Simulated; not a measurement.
# AcN (WC type): from the first guess to the electronic structure

Aim: bring AcN (WC type) to zero pressure, then compute its bands, density of states and charges. The start comes from a prototype table, not from a measured structure.

Method: DFT PBEsol, scalar-relativistic, plane waves, PAW.

1 further run of the same task is left out (it didn't finish).

## Step 1: The system as given

Symmetry: P-6m2, No. 187, hexagonal system. Conventional cell: a = 3.849 Å, b = 3.849 Å, c = 3.757 Å, α = 90.00°, β = 90.00°, γ = 120.00°. Ac (site symmetry -6m2) is surrounded by 6 N at 2.91 Å. N (site symmetry -6m2) has 6 Ac at 2.91 Å as nearest neighbours.

Coordinates:

```
Ac N
1.0
     3.84929    0.00000    0.00000
    -1.92465    3.33359    0.00000
     0.00000    0.00000    3.75672
Ac N
1 1
Direct
  0.00000 0.00000 0.00000
  0.66667 0.33333 0.50000
```

## Step 2: The first run (PBEsol, 6×6×6 mesh)

Input file input.yaml:

```yaml
crystal:
  lattice:
    - [3.8492944902, 0.0, 0.0]
    - [-1.9246472452, 3.3335868152, 0.0]
    - [0.0, 0.0, 3.7567207127]
  atoms:
    - { symbol: Ac, position: [0.0, 0.0, 0.0] }
    - { symbol: "N", position: [0.6666666667, 0.3333333333, 0.5] }
basis:
  ecutwfc: 600
  ecutrho_ratio: 5
kpoints:
  mp_grid: { grid: [6, 6, 6] }
hamiltonian:
  xc: pbesol
scf:
  occupations: { method: gaussian, width: 0.05 }
output:
  forces: true
  stress: true
  eigenvalues: true
```

Run with:

```bash
> dft run input.yaml --threads 4 --pin off --max-ram 4096MiB --backend cpu --events-out ev --progress --plain --runs-dir out
```

The program printed (excerpt; [...] marks lines left out):

```text
Warning: RAYON_NUM_THREADS=4 ignored (pool sized by the plan → 4); use --threads N
[...]
Pseudopotentials: kind: paw
Pseudopotential: Ac, paw, valence charge 21, recommended cutoff 590 eV (normal), Ac.paw
Pseudopotential: N, paw, valence charge 5, recommended cutoff 420 eV (normal), N.paw
Functional definition: PBEsol
[...]
Crystal: 2 atoms, lattice volume = 48.206 Å³
Basis set: ecut = 600 eV, 1629 PW (Γ), exchange–correlation on 72×72×72 points (8 copies of the dense FFT grid, shifted against one another)
Bands: 17, of which v1, the nominal top of the filled ones, is band 13 counted from 1 (12 counted from 0)
Symmetry: 12 space group operations
Space group: P-6m2 (ITA 187), of the structure as read, at distance tolerance 3.6e-5 Å
[...]
SCF converged after 7 iterations
Free energy (F): -16238.055671 eV
[...]
E sigma→0 (E₀):  -16238.055541 eV
Entropy (-TS):   -0.000261 eV (-0.131 meV/atom)
Fermi energy:    12.173043 eV
[...]
--- Forces (eV/Å), atoms counted from 1 ---
  atom   1  Ac     0.00000000     0.00000000     0.00000000
  atom   2  N      0.00000000    -0.00000000     0.00000000
[...]
--- Stress (GPa, compression-positive) ---
       -9.211873      -0.000000       0.000000
       -0.000000      -9.211873       0.000000
        0.000000       0.000000     -27.588191
  P = ⅓ Tr σ = -15.3373 GPa (-153.373 kbar)
--- Band table (eV; the first three rows and the last of 28) ---
  k-point 0: bands = ["-61.7938", "-61.7938", "-61.7616", "-61.7543", "-61.7543", "-22.7221", "-1.8570", "-1.8524", "-1.8524", "0.2326", "11.1897", "11.1897", "11.5859", "11.8966", "13.3873", "16.3332", "16.3332"]
[...]
```

Wall time 1.1 s (4 threads of Arm Neoverse V2, shared host); peak memory 0.44 GiB.

In short: volume 24.103 Å³/atom, pressure -15.34 GPa, metallic.

## Step 3: Shape and atoms relaxed at this volume (PBEsol, 6×6×6 mesh)

Edit input.yaml of step 2 so:

```diff
@@ -2,3 +2,3 @@
   lattice:
-    - [3.8492944902, 0.0, 0.0]
+    - [3.8492944902, 1.0e-10, 0.0]
     - [-1.9246472452, 3.3335868152, 0.0]
@@ -21 +21,5 @@
   eigenvalues: true
+relax:
+  f_tol: 0.04
+  max_steps: 40
+  cell: { stress_tol: 0.4, fix: [volume] }
```

Run with:

```bash
> dft run input.yaml --threads 4 --pin off --max-ram 4096MiB --backend cpu --events-out ev --progress --plain --runs-dir out
```

The program printed:

```text
Warning: RAYON_NUM_THREADS=4 ignored (pool sized by the plan → 4); use --threads N
Engine: dft, aarch64-unknown-linux-gnu
Pseudopotentials: kind: paw
Pseudopotential: Ac, paw, valence charge 21, recommended cutoff 590 eV (normal), Ac.paw
Pseudopotential: N, paw, valence charge 5, recommended cutoff 420 eV (normal), N.paw
Functional definition: PBEsol
  exchange = pbesol_x
  correlation = pbesol_c
Crystal: 2 atoms, lattice volume = 48.206 Å³
Basis set: ecut = 600 eV, 1629 PW (Γ), exchange–correlation on 72×72×72 points (8 copies of the dense FFT grid, shifted against one another)
Bands: 17, of which v1, the nominal top of the filled ones, is band 13 counted from 1 (12 counted from 0)
Symmetry: 12 space group operations
Space group: P-6m2 (ITA 187), of the structure as read, at distance tolerance 3.6e-5 Å
k-points: 28 of 216 (time reversal used)
Non-local potential: Ac, projectors of the file, l = 0: 3, l = 1: 3, l = 2: 3, l = 3: 3
Non-local potential: N, projectors of the file, l = 0: 2, l = 1: 2, l = 2: 1
PAW form: soft (Blöchl's): semilocal exchange-correlation on the pseudo side does not see the compensation charge
PAW frozen core: Ac, regenerated for the run's functional, and the local potential with it (the file was generated under x = pbe(κ = 0.804, μ = 0.2195149727645171), c = pbe(β = 0.06672455060314922))
PAW frozen core: N, regenerated for the run's functional, and the local potential with it (the file was generated under x = pbe(κ = 0.804, μ = 0.2195149727645171), c = pbe(β = 0.06672455060314922))
PAW one-centre angular grid: Ac, 590 points (default); XC on 64 Gauss nodes
PAW one-centre angular grid: N, 110 points (default); XC on 64 Gauss nodes
Initial density: superposition of atomic densities (chi_scale 0.1, normalization cell, long waves kept (reshape's long-wave potential 0.00 eV rms))
Initial wavefunctions: pseudopotential atomic-orbital guess
Functional: x = pbesol(κ = 0.804, μ = 0.12345679012345678), c = pbesol(β = 0.046)
SCF iter   1: F=—  HF=-16238.191534 eV  |F-HF|=—  |Δ(HF+E_count)|=         —  Δρ=4.29e-2  dr2=6.70e-1  ethr=3.10e-3  ⟨swp⟩=10.4  Hψ=3461  notcnv=0
preconditioner: auto → none  [insulator: Δε(μ)=0.323 eV  Ē_g=11.799 eV  σ=0.050 eV  W_gap=0.60  n_scr=8 (ndim 8)  ℏωp=20.0 eV  f_vac=0.000  D(μ)=0.33/eV (n_scr^D=0)  ε∞_Penn≈3.9]
SCF iter   2: F=—  HF=-16238.060911 eV  |F-HF|=—  |Δ(HF+E_count)|=   1.31e-1  Δρ=1.50e-2  dr2=9.71e-2  ethr=2.58e-3  ⟨swp⟩=3.1  Hψ=920  notcnv=0
SCF iter   3: F=—  HF=-16238.055902 eV  |F-HF|=—  |Δ(HF+E_count)|=   5.01e-3  Δρ=5.13e-3  dr2=1.05e-2  ethr=3.74e-4  ⟨swp⟩=2.0  Hψ=656  notcnv=0
SCF iter   4: F=—  HF=-16238.055580 eV  |F-HF|=—  |Δ(HF+E_count)|=   3.21e-4  Δρ=8.18e-4  dr2=1.94e-4  ethr=4.04e-5  ⟨swp⟩=2.0  Hψ=653  notcnv=0
SCF iter   5: F=—  HF=-16238.055675 eV  |F-HF|=—  |Δ(HF+E_count)|=   9.42e-5  Δρ=1.73e-4  dr2=6.96e-6  ethr=7.45e-7  ⟨swp⟩=2.1  Hψ=675  notcnv=0
SCF iter   6: F=—  HF=-16238.055671 eV  |F-HF|=—  |Δ(HF+E_count)|=   3.46e-6  Δρ=2.54e-5  dr2=2.16e-7  ethr=2.68e-8  ⟨swp⟩=2.0  Hψ=706  notcnv=0
SCF iter   7: F=-16238.055671 eV  HF=-16238.055671 eV  |F-HF|=1.33e-10  |Δ(HF+E_count)|=   8.35e-9  Δρ=3.62e-6  dr2=4.78e-9  ethr=3.85e-10  ⟨swp⟩=7.6  Hψ=2748  notcnv=0
SCF 1 converged in 7 iterations: F = -16238.055671 eV  dr2 = 4.78e-9
relax step   1: F+E_penalty+E_count = -16238.05567124 eV  Δ(F+E_penalty+E_count) = +0.000e0 eV  max|allowed force component| = 7.401e-17 eV/Å  Δτ_max = 0.0000 Å  P = -15.337 GPa  Ω = 48.206 Å³  fix = [volume]  reactions: volume -15.337 GPa  (7 SCF iters, dr2 threshold 1.00e-7 eV, accepted)
[... 13 lines left out ...]
relax step   2: F+E_penalty+E_count = -16238.20220629 eV  Δ(F+E_penalty+E_count) = -1.465e-1 eV  max|allowed force component| = 2.776e-17 eV/Å  Δτ_max = 0.0000 Å  P = -14.863 GPa  Ω = 48.206 Å³  energy of the carried Pulay correction = +4.170e-6 eV  fix = [volume]  reactions: volume -14.863 GPa  (6 SCF iters, dr2 threshold 2.00e-7 eV, accepted)
[... 12 lines left out ...]
relax step   3: F+E_penalty+E_count = -16238.20305828 eV  Δ(F+E_penalty+E_count) = -8.520e-4 eV  max|allowed force component| = 3.701e-17 eV/Å  Δτ_max = 0.0000 Å  P = -14.815 GPa  Ω = 48.206 Å³  energy of the carried Pulay correction = +4.515e-6 eV  fix = [volume]  reactions: volume -14.815 GPa  (6 SCF iters, dr2 threshold 2.00e-7 eV, accepted)
[... 13 lines left out ...]
relax step   4: F+E_penalty+E_count = -16238.20308504 eV  Δ(F+E_penalty+E_count) = -2.675e-5 eV  max|allowed force component| = 3.701e-17 eV/Å  Δτ_max = 0.0000 Å  P = -14.815 GPa  Ω = 48.206 Å³  fix = [volume]  reactions: volume -14.815 GPa  stress off target by 1.63e-2 GPa on what of the cell is left free  SCF on the basis re-selected at this cell (its energy is not comparable with the rows above)  (6 SCF iters)
basis re-selected at this cell: Δ(F+E_penalty+E_count) = -2.675e-5 eV, ΔP = -0.000 GPa vs the last step (what re-selecting the basis moved, of the pressure what is left beyond the Pulay correction that the steps carried, after the strain that the cell walked since its last selection, with what the two solves' SCF thresholds leave and, on support functions, any second-order correction that the steps lacked; it is no measure of the basis error at this ecutwfc). The dense FFT grid was sized anew with the basis: this SCF ran on 36×36×32 points, the steps before it on 36×36×36, so part of this shift can come from that change (see relax.cell in the input reference). This SCF's stress stands 1.63e-2 GPa from its target on what of the cell is left free (relax.cell.stress_tol is 4.00e-1 GPa) and its largest allowed force component is 3.70e-17 eV/Å (relax.f_tol is 4.00e-2 eV/Å): within both
SCF converged after 6 iterations
Free energy (F): -16238.203085 eV
Harris-Foulkes:  -16238.203085 eV  (|F-HF|=3.64e-12)
Internal energy: -16238.202732 eV  (E = F + TS)
E sigma→0 (E₀):  -16238.202909 eV
Entropy (-TS):   -0.000353 eV (-0.176 meV/atom)
Fermi energy:    12.163860 eV
--- Per-component energies (eV) ---
  E_band       = -610.661529
  E_kinetic    = 518.872622
  E_local      = -3423.529368  (includes V_loc(G=0)·N_el)
  E_nonlocal   = 679.256783
  E_hartree    = 1183.587791
  E_xc         = -671.455721
  E_vxc        = -297.366915  (∫ρ·V_xc dr)
  E_paw        = -11600.307714  (= ΣΔE_a)
  E_vpaw       = -455.070874  (= ΣTr[D̂ρ^β])
  E_aug_tail   = 0.000648  (compensation charges beyond the density's cutoff)
  E_ewald      = -2924.893681
  E_core_change = 0.265908  (= ΣΔE_core)
  E_smearing   = -0.000353  (= −TS)
  E_closure    = 0.000000  (closes the sum)
  Σ components = -16238.203085   (vs F -16238.203085, Δ=0.00e0)
--- Forces (eV/Å), atoms counted from 1 ---
  atom   1  Ac    -0.00000000     0.00000000     0.00000000
  atom   2  N      0.00000000     0.00000000     0.00000000
  max |Σ_I F_I| component: 3.70e-17 eV/Å
--- Stress (GPa, compression-positive) ---
      -14.823294       0.000000       0.000000
        0.000000     -14.823294       0.000000
        0.000000       0.000000     -14.798806
  P = ⅓ Tr σ = -14.8151 GPa (-148.151 kbar)
--- Band table (eV; the first three rows and the last of 28) ---
  k-point 0: bands = ["-61.7183", "-61.7168", "-61.7168", "-61.7017", "-61.7017", "-22.6765", "-1.9083", "-1.9083", "-1.6036", "0.2099", "10.9167", "10.9167", "11.9382", "12.1405", "12.9108", "16.4923", "16.4923"]
  k-point 1: bands = ["-61.7178", "-61.7168", "-61.7168", "-61.7018", "-61.7018", "-22.6465", "-2.3781", "-1.8571", "-1.8571", "0.7728", "10.6767", "10.9797", "10.9797", "13.0973", "13.9072", "15.9378", "15.9378"]
  k-point 2: bands = ["-61.7168", "-61.7168", "-61.7167", "-61.7019", "-61.7019", "-22.5853", "-3.3996", "-1.7519", "-1.7519", "1.4449", "9.3936", "11.0772", "11.0772", "14.0669", "15.3066", "15.3066", "16.1587"]
  k-point 27: bands = ["-61.7166", "-61.7166", "-61.7160", "-61.7021", "-61.7021", "-22.4773", "-3.1099", "-2.5106", "-2.4443", "0.5117", "9.1918", "10.7320", "12.1524", "14.8794", "16.4306", "16.4518", "16.4550"]
--- Relaxed structure (3 steps of the walk, 3 accepted, 1 SCFs on fresh bases) ---
  F+E_penalty+E_count = -16238.20308504 eV   max|allowed force component| = 3.701e-17 eV/Å   (the final SCF, on the basis selected at the relaxed cell)
  cell:  # Å, volume = 48.2061 Å³
    - [3.9536973685369157, 1.1065714580876366e-10, 0.0]
    - [-1.9768486843642896, 3.424002359973326, 0.0]
    - [0.0, 0.0, 3.5609373931714856]
  atoms:
    - { symbol: Ac, position: [-3.700743415524894e-17, -1.5406268003216216e-34, 0.0] }
    - { symbol: N, position: [0.6666666666666666, 0.33333333333333337, 0.5] }
```

Wall time 5 s (4 threads of Arm Neoverse V2, shared host); peak memory 0.47 GiB.

Step by step:

| step | energy from step 1 (meV/atom) | largest force component (eV/Å) | pressure (GPa) | volume (Å³/atom) |
| --- | --- | --- | --- | --- |
| 1 | 0.0 | 0.000 | -15.34 | 24.103 |
| 2 | -73.3 | 0.000 | -14.86 | 24.103 |
| 3 | -73.7 | 0.000 | -14.82 | 24.103 |
| 4 | -73.7 | 0.000 | -14.82 | 24.103 |

Step 1 is the start. Step 4 repeats the geometry before it on a plane-wave basis chosen anew for the final cell, which leaves the energy as it was.

Result: volume 24.103 Å³/atom, pressure -14.82 GPa, a metal on this mesh.

## Step 4: Next volume: 22.898 Å³/atom, shape and atoms relaxed (PBEsol, 6×6×6 mesh)

Edit input.yaml of step 3 so:

```diff
@@ -2,5 +2,5 @@
   lattice:
-    - [3.8492944902, 1.0e-10, 0.0]
-    - [-1.9246472452, 3.3335868152, 0.0]
-    - [0.0, 0.0, 3.7567207127]
+    - [3.8866726005, 1.0e-10, 0.0]
+    - [-1.9433363003, 3.3659572082, 0.0]
+    - [0.0, 0.0, 3.5005708602]
   atoms:
```

Run with:

```bash
> dft run input.yaml --threads 4 --pin off --max-ram 4096MiB --backend cpu --events-out ev --progress --plain --runs-dir out
```

The program printed:

```text
Warning: RAYON_NUM_THREADS=4 ignored (pool sized by the plan → 4); use --threads N
Engine: dft, aarch64-unknown-linux-gnu
Pseudopotentials: kind: paw
Pseudopotential: Ac, paw, valence charge 21, recommended cutoff 590 eV (normal), Ac.paw
Pseudopotential: N, paw, valence charge 5, recommended cutoff 420 eV (normal), N.paw
Functional definition: PBEsol
  exchange = pbesol_x
  correlation = pbesol_c
Crystal: 2 atoms, lattice volume = 45.796 Å³
Basis set: ecut = 600 eV, 1507 PW (Γ), exchange–correlation on 72×72×64 points (8 copies of the dense FFT grid, shifted against one another)
Bands: 17, of which v1, the nominal top of the filled ones, is band 13 counted from 1 (12 counted from 0)
Symmetry: 12 space group operations
Space group: P-6m2 (ITA 187), of the structure as read, at distance tolerance 3.6e-5 Å
k-points: 28 of 216 (time reversal used)
Non-local potential: Ac, projectors of the file, l = 0: 3, l = 1: 3, l = 2: 3, l = 3: 3
Non-local potential: N, projectors of the file, l = 0: 2, l = 1: 2, l = 2: 1
PAW form: soft (Blöchl's): semilocal exchange-correlation on the pseudo side does not see the compensation charge
PAW frozen core: Ac, regenerated for the run's functional, and the local potential with it (the file was generated under x = pbe(κ = 0.804, μ = 0.2195149727645171), c = pbe(β = 0.06672455060314922))
PAW frozen core: N, regenerated for the run's functional, and the local potential with it (the file was generated under x = pbe(κ = 0.804, μ = 0.2195149727645171), c = pbe(β = 0.06672455060314922))
PAW one-centre angular grid: Ac, 590 points (default); XC on 64 Gauss nodes
PAW one-centre angular grid: N, 110 points (default); XC on 64 Gauss nodes
Initial density: superposition of atomic densities (chi_scale 0.1, normalization cell, long waves kept (reshape's long-wave potential 0.00 eV rms))
Initial wavefunctions: pseudopotential atomic-orbital guess
Functional: x = pbesol(κ = 0.804, μ = 0.12345679012345678), c = pbesol(β = 0.046)
SCF iter   1: F=—  HF=-16238.545795 eV  |F-HF|=—  |Δ(HF+E_count)|=         —  Δρ=3.97e-2  dr2=5.98e-1  ethr=3.10e-3  ⟨swp⟩=10.0  Hψ=3426  notcnv=0
preconditioner: auto → none  [insulator: Δε(μ)=0.174 eV  Ē_g=12.009 eV  σ=0.050 eV  W_gap=0.50  n_scr=8 (ndim 8)  ℏωp=20.5 eV  f_vac=0.000  D(μ)=0.21/eV (n_scr^D=0)  ε∞_Penn≈3.9]
SCF iter   2: F=—  HF=-16238.417956 eV  |F-HF|=—  |Δ(HF+E_count)|=   1.28e-1  Δρ=1.54e-2  dr2=1.03e-1  ethr=2.30e-3  ⟨swp⟩=2.9  Hψ=864  notcnv=0
SCF iter   3: F=—  HF=-16238.411110 eV  |F-HF|=—  |Δ(HF+E_count)|=   6.85e-3  Δρ=4.72e-3  dr2=9.02e-3  ethr=3.96e-4  ⟨swp⟩=2.1  Hψ=662  notcnv=0
SCF iter   4: F=—  HF=-16238.410531 eV  |F-HF|=—  |Δ(HF+E_count)|=   5.79e-4  Δρ=8.74e-4  dr2=2.26e-4  ethr=3.47e-5  ⟨swp⟩=2.0  Hψ=673  notcnv=0
SCF iter   5: F=—  HF=-16238.410615 eV  |F-HF|=—  |Δ(HF+E_count)|=   8.43e-5  Δρ=1.72e-4  dr2=6.69e-6  ethr=8.69e-7  ⟨swp⟩=2.0  Hψ=644  notcnv=0
SCF iter   6: F=—  HF=-16238.410610 eV  |F-HF|=—  |Δ(HF+E_count)|=   5.37e-6  Δρ=2.88e-5  dr2=2.25e-7  ethr=2.57e-8  ⟨swp⟩=2.2  Hψ=744  notcnv=0
SCF iter   7: F=-16238.410610 eV  HF=-16238.410610 eV  |F-HF|=5.50e-9  |Δ(HF+E_count)|=   2.39e-8  Δρ=4.68e-6  dr2=9.59e-9  ethr=3.85e-10  ⟨swp⟩=7.7  Hψ=2820  notcnv=0
SCF 1 converged in 7 iterations: F = -16238.410610 eV  dr2 = 9.59e-9
relax step   1: F+E_penalty+E_count = -16238.41061004 eV  Δ(F+E_penalty+E_count) = +0.000e0 eV  max|allowed force component| = 7.401e-17 eV/Å  Δτ_max = 0.0000 Å  P = -12.651 GPa  Ω = 45.796 Å³  fix = [volume]  reactions: volume -12.651 GPa  (7 SCF iters, dr2 threshold 1.00e-7 eV, accepted)
[... 14 lines left out ...]
relax step   2: F+E_penalty+E_count = -16238.40812643 eV  Δ(F+E_penalty+E_count) = +2.484e-3 eV  max|allowed force component| = 5.551e-17 eV/Å  Δτ_max = 0.0000 Å  P = -12.764 GPa  Ω = 45.796 Å³  energy of the carried Pulay correction = -6.665e-7 eV  fix = [volume]  (6 SCF iters, dr2 threshold 2.00e-7 eV, rejected (line search))
[... 9 lines left out ...]
relax step   3: F+E_penalty+E_count = -16238.41078958 eV  Δ(F+E_penalty+E_count) = -1.795e-4 eV  max|allowed force component| = 5.551e-17 eV/Å  Δτ_max = 0.0000 Å  P = -12.675 GPa  Ω = 45.796 Å³  energy of the carried Pulay correction = -1.372e-7 eV  fix = [volume]  reactions: volume -12.675 GPa  (6 SCF iters, accepted)
[... 14 lines left out ...]
relax step   4: F+E_penalty+E_count = -16238.41078959 eV  Δ(F+E_penalty+E_count) = -1.786e-9 eV  max|allowed force component| = 5.551e-17 eV/Å  Δτ_max = 0.0000 Å  P = -12.675 GPa  Ω = 45.796 Å³  fix = [volume]  reactions: volume -12.675 GPa  stress off target by 1.80e-4 GPa on what of the cell is left free  SCF on the basis re-selected at this cell (its energy is not comparable with the rows above)  (6 SCF iters)
basis re-selected at this cell: Δ(F+E_penalty+E_count) = -1.786e-9 eV, ΔP = -0.000 GPa vs the last step (what re-selecting the basis moved, of the pressure what is left beyond the Pulay correction that the steps carried, after the strain that the cell walked since its last selection, with what the two solves' SCF thresholds leave and, on support functions, any second-order correction that the steps lacked; it is no measure of the basis error at this ecutwfc). This SCF's stress stands 1.80e-4 GPa from its target on what of the cell is left free (relax.cell.stress_tol is 4.00e-1 GPa) and its largest allowed force component is 5.55e-17 eV/Å (relax.f_tol is 4.00e-2 eV/Å): within both
SCF converged after 6 iterations
Free energy (F): -16238.410790 eV
Harris-Foulkes:  -16238.410790 eV  (|F-HF|=5.46e-12)
Internal energy: -16238.410508 eV  (E = F + TS)
E sigma→0 (E₀):  -16238.410649 eV
Entropy (-TS):   -0.000282 eV (-0.141 meV/atom)
Fermi energy:    12.968705 eV
--- Per-component energies (eV) ---
  E_band       = -588.377153
  E_kinetic    = 520.980743
  E_local      = -3346.457970  (includes V_loc(G=0)·N_el)
  E_nonlocal   = 679.531256
  E_hartree    = 1155.626167
  E_xc         = -672.246041
  E_vxc        = -298.422342  (∫ρ·V_xc dr)
  E_paw        = -11600.470670  (= ΣΔE_a)
  E_vpaw       = -455.261806  (= ΣTr[D̂ρ^β])
  E_aug_tail   = 0.000635  (compensation charges beyond the density's cutoff)
  E_ewald      = -2975.640536
  E_core_change = 0.265908  (= ΣΔE_core)
  E_smearing   = -0.000282  (= −TS)
  E_closure    = 0.000000  (closes the sum)
  Σ components = -16238.410790   (vs F -16238.410790, Δ=0.00e0)
--- Forces (eV/Å), atoms counted from 1 ---
  atom   1  Ac    -0.00000000     0.00000000    -0.00000000
  atom   2  N      0.00000000     0.00000000     0.00000000
  max |Σ_I F_I| component: 3.70e-17 eV/Å
--- Stress (GPa, compression-positive) ---
      -12.675048       0.000000      -0.000000
        0.000000     -12.675048       0.000000
       -0.000000       0.000000     -12.674777
  P = ⅓ Tr σ = -12.6750 GPa (-126.750 kbar)
--- Band table (eV; the first three rows and the last of 28) ---
  k-point 0: bands = ["-60.7541", "-60.7529", "-60.7529", "-60.7367", "-60.7367", "-21.7743", "-0.9571", "-0.9571", "-0.6436", "0.8477", "11.5899", "11.5899", "12.6861", "12.9008", "13.8007", "17.3993", "17.3993"]
  k-point 1: bands = ["-60.7534", "-60.7529", "-60.7529", "-60.7369", "-60.7369", "-21.7382", "-1.5774", "-0.8978", "-0.8978", "1.5422", "11.4308", "11.6517", "11.6517", "13.8443", "14.7951", "16.8315", "16.8315"]
  k-point 2: bands = ["-60.7529", "-60.7529", "-60.7521", "-60.7371", "-60.7371", "-21.6646", "-2.7182", "-0.7757", "-0.7757", "2.2947", "10.0778", "11.7441", "11.7441", "14.8455", "16.1742", "16.1742", "17.0615"]
  k-point 27: bands = ["-60.7526", "-60.7525", "-60.7511", "-60.7373", "-60.7373", "-21.5293", "-2.3278", "-1.6797", "-1.5922", "1.1453", "9.7487", "11.4968", "12.9675", "15.8016", "17.3063", "17.3190", "17.4628"]
--- Relaxed structure (3 steps of the walk, 2 accepted, 1 SCFs on fresh bases) ---
  F+E_penalty+E_count = -16238.41078959 eV   max|allowed force component| = 5.551e-17 eV/Å   (the final SCF, on the basis selected at the relaxed cell)
  cell:  # Å, volume = 45.7958 Å³
    - [3.8830492759465187, 7.879397308418281e-11, 0.0]
    - [-1.9415246380414968, 3.362819317077059, 0.0]
    - [0.0, 0.0, 3.507106765959565]
  atoms:
    - { symbol: Ac, position: [-3.700743415524894e-17, -7.629052997350508e-34, 0.0] }
    - { symbol: N, position: [0.6666666666666667, 0.3333333333333333, 0.5000000000000001] }
```

Wall time 4.8 s (4 threads of Arm Neoverse V2, shared host); peak memory 0.46 GiB.

How the relaxation went:

| step | energy from step 1 (meV/atom) | largest force component (eV/Å) | pressure (GPa) | volume (Å³/atom) |
| --- | --- | --- | --- | --- |
| 1 | 0.0 | 0.000 | -12.65 | 22.898 |
| 2 | 1.2 | 0.000 | -12.76 | 22.898 |
| 3 | -0.1 | 0.000 | -12.67 | 22.898 |
| 4 | -0.1 | 0.000 | -12.67 | 22.898 |

Step 1 is the start. Step 2 was tried and not accepted. Step 4 repeats the geometry before it on a plane-wave basis chosen anew for the final cell, which leaves the energy as it was. The run keeps the 12 symmetry operations that it found, so it can't reach a distortion that breaks them.

This gives: volume 22.898 Å³/atom, pressure -12.67 GPa, metallic.

(Part 1 of 4 ends here.)
